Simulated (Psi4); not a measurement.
**Br2 (bromine) at DLPNO-MP2/aug-cc-pVDZ (density fitting with def2-universal-jkfit, density fitting for correlation, pno convergence tight, sweep point 3)**

What is the energy change on altering one bond length of Br2 (bromine) at DLPNO-MP2/aug-cc-pVDZ (density fitting with def2-universal-jkfit, density fitting for correlation, pno convergence tight, sweep point 3)? The job is set up through a Python script.

The calculation is run with Psi4 1.11.

### Step 1. The structure to begin with

The species is Br2 (2 atoms), meant as a singlet with charge 0. As SMILES, `BrBr`. The coordinates come from a PBE0-D4/def2-TZVP relaxation.

Bond lengths: Br1–Br2 2.281 Å.

### Step 2. A single-point energy at DLPNO-MP2/aug-cc-pVDZ (density fitting with def2-universal-jkfit, density fitting for correlation, pno convergence tight, sweep point 3)

Input file run.py:

```python
import psi4

psi4.set_memory('1600 MB')
psi4.set_num_threads(1)
psi4.set_output_file('br2.out', False)

mol = psi4.geometry("""
0 1
Br     1.83866572    -0.61489798     0.94206627
Br    -1.83866572     0.61489798    -0.94206627
units bohr
symmetry c1
""")

options = {'basis': 'aug-cc-pVDZ', 'puream': True, 'scf_type': 'df', 'num_frozen_docc': 18, 'pno_convergence': 'tight', 'df_basis_scf': 'def2-universal-jkfit'}
psi4.set_options(options)

energy_value = psi4.energy("dlpno-mp2")
print('E =', round(energy_value, 9))
for k, v in sorted(psi4.core.scalar_variables().items()):
    print(f'{k:45s} {v:18.10f}')
```

Command:

```bash
python run.py
```

br2.out:

```text
Psi4 1.11 release

   => Loading Basis Set <=

    Name: AUG-CC-PVDZ
    Role: ORBITAL
    Keyword: BASIS

         ---------------------------------------------------------
                                   SCF
                              RHF Reference
                        1 Threads,   1525 MiB Core
         ---------------------------------------------------------

  ==> Geometry <==

    Molecular point group: c1
    Full point group: D_inf_h

    Geometry (in Bohr), charge = 0, multiplicity = 1:

       Center              X                  Y                   Z               Mass
    ------------   -----------------  -----------------  -----------------  -----------------
         BR           2.155523141324     0.000000000000    -0.000000000000    78.918337600000
         BR          -2.155523141324    -0.000000000000     0.000000000000    78.918337600000

  Running in c1 symmetry.

  Rotational constants: A = ************  B =      0.08209  C =      0.08209 [cm^-1]
  Rotational constants: A = ************  B =   2460.94343  C =   2460.94343 [MHz]
  Nuclear repulsion =  284.153757506776344

  Charge       = 0
  Multiplicity = 1
  Electrons    = 70
  Nalpha       = 35
  Nbeta        = 35

  ==> Algorithm <==

  SCF Algorithm Type is DF.
  DIIS enabled.
  MOM disabled.
  Fractional occupation disabled.
  Guess Type is SAD.
  Energy threshold   = 1.00e-08
  Density threshold  = 1.00e-08
  Integral threshold = 1.00e-12

  ==> Primary Basis <==

  Basis Set: AUG-CC-PVDZ
    Blend: AUG-CC-PVDZ
    Number of shells: 28
    Number of basis functions: 72
    Number of Cartesian functions: 78
    Spherical Harmonics?: true
    Max angular momentum: 2

   => Loading Basis Set <=

    Name: DEF2-UNIVERSAL-JKFIT
    Role: JKFIT
    Keyword: DF_BASIS_SCF

  ==> Integral Setup <==

  DFHelper Memory: AOs need 0.024 GiB; user supplied 1.118 GiB.
  SCF_SUBTYPE=INCORE selected. In-core MEM_DF algorithm will be used.
  Using in-core AOs.

  ==> MemDFJK: Density-Fitted J/K Matrices <==

    J tasked:                   Yes
    K tasked:                   Yes
    wK tasked:                   No
    Memory [MiB]:              1144
    Algorithm:                 Core
    Schwarz Cutoff:           1E-12
    Mask sparsity (%):       0.0000
    Fitting Condition:        1E-10

   => Auxiliary Basis Set <=

  Basis Set: DEF2-UNIVERSAL-JKFIT
    Blend: DEF2-UNIVERSAL-JKFIT
    Number of shells: 120
    Number of basis functions: 532
    Number of Cartesian functions: 742
    Spherical Harmonics?: true
    Max angular momentum: 5

  Minimum eigenvalue in the overlap matrix is 4.5931706788E-03.
  Reciprocal condition number of the overlap matrix is 1.1570401617E-03.
    Using symmetric orthogonalization.

  ==> Pre-Iterations <==

  SCF Guess: Superposition of Atomic Densities via on-the-fly atomic UHF (no occupation information).

   -------------------------
    Irrep   Nso     Nmo
   -------------------------
     A         72      72
   -------------------------
    Total      72      72
   -------------------------

  ==> Iterations <==

                           Total Energy        Delta E     RMS |[F,P]|

   @DF-RHF iter SAD: -5141.30518225056130   -5.14131e+03   0.00000e+00
   @DF-RHF iter   1: -5144.64554737482558   -3.34037e+00   8.84754e-03 DIIS/ADIIS
   @DF-RHF iter   2: -5144.75507873493007   -1.09531e-01   2.00315e-03 DIIS/ADIIS
   @DF-RHF iter   3: -5144.76059734630326   -5.51861e-03   1.35461e-04 DIIS/ADIIS
   @DF-RHF iter   4: -5144.76070098342643   -1.03637e-04   4.55504e-05 DIIS
   @DF-RHF iter   5: -5144.76071177675840   -1.07933e-05   7.96355e-06 DIIS
   @DF-RHF iter   6: -5144.76071224465977   -4.67901e-07   6.22454e-07 DIIS
   @DF-RHF iter   7: -5144.76071224753196   -2.87218e-09   9.09744e-08 DIIS
   @DF-RHF iter   8: -5144.76071224758743   -5.54792e-11   1.19823e-08 DIIS
   @DF-RHF iter   9: -5144.76071224758562    1.81899e-12   1.76526e-09 DIIS
  Energy and wave function converged.

  ==> Post-Iterations <==

    Orbital Energies [Eh]
    ---------------------

    Doubly Occupied:

       1A   -490.119818     2A   -490.119818     3A    -65.255457
       4A    -65.255451     5A    -58.612799     6A    -58.612799
       7A    -58.610514     8A    -58.610514     9A    -58.610514
      10A    -58.610514    11A     -9.905683    12A     -9.905662
      13A     -7.521008    14A     -7.520858    15A     -7.508146
      16A     -7.508146    17A     -7.508128    18A     -7.508128
      19A     -3.259527    20A     -3.257386    21A     -3.253300
      22A     -3.253300    23A     -3.252586    24A     -3.252586
      25A     -3.238041    26A     -3.238041    27A     -3.237996
      28A     -3.237996    29A     -1.111489    30A     -0.954163
      31A     -0.539824    32A     -0.508191    33A     -0.508191
      34A     -0.408347    35A     -0.408347

    Virtual:

      36A     -0.009239    37A      0.101957    38A      0.110938
      39A      0.121059    40A      0.121059    41A      0.137414
      42A      0.144884    43A      0.144884    44A      0.267198
      45A      0.334757    46A      0.334757    47A      0.339047
      48A      0.339047    49A      0.450884    50A      0.450884
      51A      0.463169    52A      0.584678    53A      0.584678
      54A      0.603275    55A      0.827353    56A      0.827353
      57A      0.900197    58A      0.912176    59A      0.912176
      60A      0.934914    61A      1.018424    62A      1.129617
      63A      1.151579    64A      1.151579    65A      1.166184
      66A      1.166184    67A      1.213930    68A      1.213930
      69A      1.282121    70A      1.282121    71A      1.364817
      72A      1.433995

    Final Occupation by Irrep:
              A
    DOCC [    35 ]
    NA   [    35 ]
    NB   [    35 ]

  @DF-RHF Final Energy: -5144.76071224758562

   => Energetics <=

    Nuclear Repulsion Energy =            284.1537575067763441
    One-Electron Energy =               -7729.3824091808064622
    Two-Electron Energy =                2300.4679394264453549
    Total Energy =                      -5144.7607122475856158

Computation Completed

Properties will be evaluated at   0.000000,   0.000000,   0.000000 [a0]

Properties computed using the SCF density matrix

 Multipole Moments:

 ------------------------------------------------------------------------------------
     Multipole            Electronic (a.u.)      Nuclear  (a.u.)        Total (a.u.)
 ------------------------------------------------------------------------------------

 L = 1.  Multiply by 2.5417464519 to convert [e a0] to [Debye]
 Dipole X            :         -0.0000000            0.0000000           -0.0000000
 Dipole Y            :          0.0000000            0.0000000            0.0000000
 Dipole Z            :         -0.0000000            0.0000000           -0.0000000
 Magnitude           :                                                    0.0000000

 ------------------------------------------------------------------------------------

	total time  =          5 seconds =       0.08 minutes

  //>>>>>>>>>>>>>>>>>>>>>>>>>>>>>>>>>>>//
  //             DLPNO-MP2             //
  //<<<<<<<<<<<<<<<<<<<<<<<<<<<<<<<<<<<//

   => Loading Basis Set <=

    Name: (AUG-CC-PVDZ AUX)
    Role: RIFIT
    Keyword: DF_BASIS_MP2

   --------------------------------------------
                     DLPNO-MP2
   --------------------------------------------

  DLPNO convergence set to TIGHT.

  Detailed DLPNO thresholds and cutoffs:
    T_CUT_DO     = 5.000e-03
    T_CUT_PNO    = 1.000e-09
    T_CUT_DO_IJ  = 1.000e-05
    T_CUT_PRE    = 1.000e-06
    T_CUT_DO_PRE = 3.000e-02
    T_CUT_MKN    = 1.000e-03
    T_CUT_CLMO   = 1.000e-04
    T_CUT_CPAO   = 1.000e-04
    S_CUT        = 1.000e-08
    F_CUT        = 1.000e-05

  ==> Boys Localizer <==

    Convergence =   1.000E-12
    Maxiter     =        1000

    Iteration                   Metric       Residual
    @Boys    0   7.8156024385680131E-12              -
    @Boys    1   6.4518032791946823E+01   8.255030E+12
    @Boys    2   8.0933428201391337E+01   2.544311E-01
    @Boys    3   8.3712195516568329E+01   3.433399E-02
    @Boys    4   8.3976614942058646E+01   3.158673E-03
    @Boys    5   8.3988211201137617E+01   1.380891E-04
    @Boys    6   8.3989178695338779E+01   1.151940E-05
    @Boys    7   8.3989282223602302E+01   1.232638E-06
    @Boys    8   8.3989336810028490E+01   6.499213E-07
    @Boys    9   8.3989369655335139E+01   3.910652E-07
    @Boys   10   8.3989381192539085E+01   1.373650E-07
    @Boys   11   8.3989385786896193E+01   5.470164E-08
    @Boys   12   8.3989386586436709E+01   9.519542E-09
    @Boys   13   8.3989386846027998E+01   3.090763E-09
    @Boys   14   8.3989386994400832E+01   1.766566E-09
    @Boys   15   8.3989387112128270E+01   1.401694E-09
    @Boys   16   8.3989387216817235E+01   1.246455E-09
    @Boys   17   8.3989387308837578E+01   1.095619E-09
    @Boys   18   8.3989387405556982E+01   1.151567E-09
    @Boys   19   8.3989387496633711E+01   1.084384E-09
    @Boys   20   8.3989387583232045E+01   1.031063E-09
    @Boys   21   8.3989387671441889E+01   1.050250E-09
    @Boys   22   8.3989387751870211E+01   9.576010E-10
    @Boys   23   8.3989387826529935E+01   8.889185E-10
    @Boys   24   8.3989387899754846E+01   8.718353E-10
    @Boys   25   8.3989387966384982E+01   7.933161E-10
    @Boys   26   8.3989388024989225E+01   6.977577E-10
    @Boys   27   8.3989388072893306E+01   5.703587E-10
    @Boys   28   8.3989388113268603E+01   4.807190E-10
    @Boys   29   8.3989388165314338E+01   6.196704E-10
    @Boys   30   8.3989388200737494E+01   4.217575E-10
    @Boys   31   8.3989388239813678E+01   4.652514E-10
    @Boys   32   8.3989388270374192E+01   3.638616E-10
    @Boys   33   8.3989388296880676E+01   3.155933E-10
    @Boys   34   8.3989388324947527E+01   3.341714E-10
    @Boys   35   8.3989388346159103E+01   2.525507E-10
    @Boys   36   8.3989388370698066E+01   2.921674E-10
    @Boys   37   8.3989388390356183E+01   2.340548E-10
    @Boys   38   8.3989388405645059E+01   1.820334E-10
    @Boys   39   8.3989388418541182E+01   1.535447E-10
    @Boys   40   8.3989388429965715E+01   1.360235E-10
    @Boys   41   8.3989388440397533E+01   1.242040E-10
    @Boys   42   8.3989388450297184E+01   1.178679E-10
    @Boys   43   8.3989388458142926E+01   9.341349E-11
    @Boys   44   8.3989388465311038E+01   8.534544E-11
    @Boys   45   8.3989388471398414E+01   7.247792E-11
    @Boys   46   8.3989388476541492E+01   6.123486E-11
    @Boys   47   8.3989388480779212E+01   5.045542E-11
    @Boys   48   8.3989388484015677E+01   3.853422E-11
    @Boys   49   8.3989388488131425E+01   4.900319E-11
    @Boys   50   8.3989388491066080E+01   3.494079E-11
    @Boys   51   8.3989388493649756E+01   3.076193E-11
    @Boys   52   8.3989388495877051E+01   2.651877E-11
    @Boys   53   8.3989388497862990E+01   2.364511E-11
    @Boys   54   8.3989388499146486E+01   1.528164E-11
    @Boys   55   8.3989388500508880E+01   1.622103E-11
    @Boys   56   8.3989388501628000E+01   1.332453E-11
    @Boys   57   8.3989388502688030E+01   1.262100E-11
    @Boys   58   8.3989388503431314E+01   8.849744E-12
    @Boys   59   8.3989388504261868E+01   9.888790E-12
    @Boys   60   8.3989388504830458E+01   6.769790E-12
    @Boys   61   8.3989388505455324E+01   7.439815E-12
    @Boys   62   8.3989388505926343E+01   5.608075E-12
    @Boys   63   8.3989388506276356E+01   4.167352E-12
    @Boys   64   8.3989388506611547E+01   3.990878E-12
    @Boys   65   8.3989388506948345E+01   4.009998E-12
    @Boys   66   8.3989388507231382E+01   3.369921E-12
    @Boys   67   8.3989388507447885E+01   2.577735E-12
    @Boys   68   8.3989388507632810E+01   2.201776E-12
    @Boys   69   8.3989388507848901E+01   2.572828E-12
    @Boys   70   8.3989388508030970E+01   2.167768E-12
    @Boys   71   8.3989388508174301E+01   1.706533E-12
    @Boys   72   8.3989388508296130E+01   1.450536E-12
    @Boys   73   8.3989388508401518E+01   1.254774E-12
    @Boys   74   8.3989388508497967E+01   1.148348E-12
    @Boys   75   8.3989388508579765E+01   9.739049E-13

    Boys Localizer converged.

  ==> Forming Local MO Domains <==

    Auxiliary BFs per Local MO:
      Average =  183 AUX BFs (1 atoms)
      Min     =  130 AUX BFs (1 atoms)
      Max     =  260 AUX BFs (2 atoms)

    Projected AOs per Local MO:
      Average =   72 PAOs (2 atoms)
      Min     =   72 PAOs (2 atoms)
      Max     =   72 PAOs (2 atoms)

    Local MOs per Local MO:
      Average =   17 LMOs
      Min     =   17 LMOs
      Max     =   17 LMOs

    Screened 0 of 289 LMO pairs (0.00 %)
             0 pairs met overlap criteria
             59 pairs met energy criteria

    Screened LMO pair energy =  0.000000000000

  ==> Merging LMO Domains into LMO Pair Domains <==

    Auxiliary BFs per Local MO pair:
      Average =  237 AUX BFs (1 atoms)
      Min     =  130 AUX BFs (1 atoms)
      Max     =  260 AUX BFs (2 atoms)

    Local MOs per Local MO pair:
      Average =   17 LMOs
      Min     =   17 LMOs
      Max     =   17 LMOs

    Projected AOs per Local MO pair:
      Average =   72 PAOs (2 atoms)
      Min     =   72 PAOs (2 atoms)
      Max     =   72 PAOs (2 atoms)

    Coefficient sparsity in AO -> LMO transform:   0.00 %
    Coefficient sparsity in AO -> PAO transform:   0.00 %
    Coefficient sparsity in combined transforms:   0.00 %

    Storing transformed LMO/PAO integrals in sparse format.
    Required memory: 0.002 GiB (0.00 % reduction from dense format)

  ==> Transforming 3-Index Integrals to LMO/PAO basis <==

  ==> Forming Pair Natural Orbitals <==

    Natural Orbitals per Local MO pair:
      Avg:  30 NOs
      Min:  19 NOs
      Max:  37 NOs

    PNO truncation energy = -0.000000023047

  ==> Local MP2 <==

    E_CONVERGENCE = 1.00e-06
    R_CONVERGENCE = 1.00e-06

                     Corr. Energy    Delta E     Max R
  @LMP2 iter   0:  -0.264337979411 -2.643e-01  7.248e-04
  @LMP2 iter   1:  -0.275117867302 -1.078e-02  2.888e-04
  @LMP2 iter   2:  -0.276000860830 -8.830e-04  7.225e-05
  @LMP2 iter   3:  -0.276124205401 -1.233e-04  2.727e-05
  @LMP2 iter   4:  -0.276131204147 -6.999e-06  3.266e-06
  @LMP2 iter   5:  -0.276131668951 -4.648e-07  1.557e-06
  @LMP2 iter   6:  -0.276131714239 -4.529e-08  4.510e-07

  Total DLPNO-MP2 Correlation Energy:  -0.276131737286
    MP2 Correlation Energy:            -0.276131714239
    LMO Truncation Correction:          0.000000000000
    PNO Truncation Correction:         -0.000000023047

	total time  =          3 seconds =       0.05 minutes
```

Standard output:

```text
E = -5145.036843985
CURRENT CORRELATION ENERGY                         -0.2761317373
CURRENT ENERGY                                  -5145.0368439849
CURRENT REFERENCE ENERGY                        -5144.7607122476
CUSTOM SCS-MP2 CORRELATION ENERGY                  -0.2623572790
CUSTOM SCS-MP2 TOTAL ENERGY                     -5145.0230695265
DD SOLVATION ENERGY                                 0.0000000000
HF KINETIC ENERGY                                5143.1221366853
HF POTENTIAL ENERGY                            -10287.8828489329
HF TOTAL ENERGY                                 -5144.7607122476
HF VIRIAL RATIO                                     2.0003185955
MP2 CORRELATION ENERGY                             -0.2761317373
MP2 DOUBLES ENERGY                                 -0.2761317373
MP2 OPPOSITE-SPIN CORRELATION ENERGY               -0.1965154217
MP2 SAME-SPIN CORRELATION ENERGY                   -0.0796163187
MP2 SINGLES ENERGY                                  0.0000000000
MP2 TOTAL ENERGY                                -5145.0368439849
NUCLEAR REPULSION ENERGY                          284.1537575068
ONE-ELECTRON ENERGY                             -7729.3824091808
PCM POLARIZATION ENERGY                             0.0000000000
PE ENERGY                                           0.0000000000
SCF ITERATION ENERGY                            -5144.7607122476
SCF ITERATIONS                                      9.0000000000
SCF TOTAL ENERGY                                -5144.7607122476
SCS-MP2 CORRELATION ENERGY                         -0.2623572790
SCS-MP2 TOTAL ENERGY                            -5145.0230695265
TWO-ELECTRON ENERGY                              2300.4679394264
```

Run time: 9.3 s. Hardware: 1 thread of Intel Xeon at 2.70GHz, shared host; peak memory 0.29 GiB.

(Part 1 of 2 ends here.)
